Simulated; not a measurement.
# MgCu: a trial structure relaxed, part 4 of 4

Aim: relax MgCu from this start, CrB type (Cmcm, No. 63), and see where it ends.

DFT PBE, scalar-relativistic, plane waves, PAW.

### Step 5. The same system, input altered

The input, input.yaml:

```yaml
crystal:
  lattice:
    - [1.5240307976, -5.092791089, 0.0]
    - [1.5240307976, 5.092791089, 0.0]
    - [0.0, 0.0, 4.2145122737]
  atoms:
    - { symbol: Mg, position: [0.8425378408, 0.1574621592, 0.75] }
    - { symbol: Mg, position: [0.1574621592, 0.8425378408, 0.25] }
    - { symbol: Cu, position: [0.5674753459, 0.4325246541, 0.75] }
    - { symbol: Cu, position: [0.4325246541, 0.5674753459, 0.25] }
basis:
  ecutwfc: 420
kpoints:
  mp_grid: { grid: [16, 15, 13] }
hamiltonian:
  xc: pbe
scf:
  occupations: { method: gaussian, width: 0.1 }
  max_iter: 100
output:
  forces: true
  eigenvalues: true
  stress: true
```

Run with:

```console
> dft run input.yaml --threads 1 --pin off --max-ram 2560MiB --backend cpu --events-out ev --progress --plain --runs-dir out
```

What it wrote, cut to the lines that bear on the results:

```text
Warning: crystal.symmetry: narrowed to the stabiliser of the k-point mesh — unitary ops 8 → 4; excluded 4 operations that carry a point of the 16×15×13 mesh (shift [0, 0, 0]) off the mesh (the run samples exactly the mesh kpoints.mp_grid names, as under crystal.symmetry.detect: false, and [...]
Warning: RAYON_NUM_THREADS=1 ignored (pool sized by the plan → 1); use --threads N
[...]
Pseudopotentials: kind: paw
Pseudopotential: Mg, paw, valence charge 10, recommended cutoff 420 eV (normal), Mg.paw
Pseudopotential: Cu, paw, valence charge 19, recommended cutoff 420 eV (normal), Cu.paw
[...]
Free energy (F): -17098.236235 eV
[...]
E sigma→0 (E₀):  -17098.232667 eV
Entropy (-TS):   -0.007136 eV (-1.784 meV/atom)
Fermi energy:    9.919843 eV
[...]
--- Forces (eV/Å), atoms counted from 1 ---
  atom   1  Mg    -0.00017568    -0.00184950     0.00000000
  atom   2  Mg     0.00017568     0.00184950     0.00000000
  atom   3  Cu    -0.00069162    -0.00189268     0.00000000
  atom   4  Cu     0.00069162     0.00189268     0.00000000
[...]
--- Stress (GPa, compression-positive) ---
       -0.043335      -0.020685       0.000000
       -0.020685      -0.022266       0.000000
        0.000000       0.000000       0.110677
  P = ⅓ Tr σ = 0.0150 GPa (0.150 kbar)
--- Band table (eV; the first three rows and the last of 847) ---
[...]
```

Run time: 1.7 min. Hardware: 1 thread of Intel Xeon Platinum 8259CL at 2.50GHz (Skylake/Cascade Lake), shared host; peak memory 1.4 GiB.

### Step 6. Checking the result

The run converged and reported no error, with warnings (symmetry narrowed by mesh). Its log warns: «crystal.symmetry: narrowed to the stabiliser of the k-point mesh — unitary ops 8 → 4; excluded 4 operations that carry a point of the 16×15×13 mesh (shift [0, 0 ...»

In the input, kpoints.mp_grid.grid is [16, 15, 13]. 

To undo it: set kpoints.mp_grid.grid to [16, 16, 12].

| run | ending | energy change | pressure (GPa) | gap (eV) | force (eV/Å) | cycles | time |
| --- | --- | --- | --- | --- | --- | --- | --- |
| step 4 | converged | 0 | 0.0 | 0.00 | 0.00 | - | 7.4 min |
| altered | converged | +0.6 meV/atom | 0.0 | 0.00 | 0.00 | 7 | 1.7 min |

Changing the k-point mesh moves the energy by +0.6 meV/atom. The energy is not variational in the mesh, so the sign tells nothing.

### Step 7. Results

This closing draws on all 4 parts. Changes of volume or cell count from the first structure of part 1.

Formation energies count from the elements, computed with the same settings in runs not shown here.

| quantity | value |
| --- | --- |
| cell (conventional) | a = 3.048 Å, b = 10.186 Å, c = 4.215 Å, α = 90.00°, β = 90.00°, γ = 90.00° |
| space group | Cmcm (No. 63) |
| volume | 16.36 Å³/atom |
| gap on the mesh | none (metal) |
| formation energy from the elements | -0.071 eV/atom |

In words: The space group stayed Cmcm, and from the first guess the volume went from 15.59 to 16.36 Å³/atom. With -0.07 eV/atom it lies under the elements, which doesn't yet make it stable against other compounds of them.
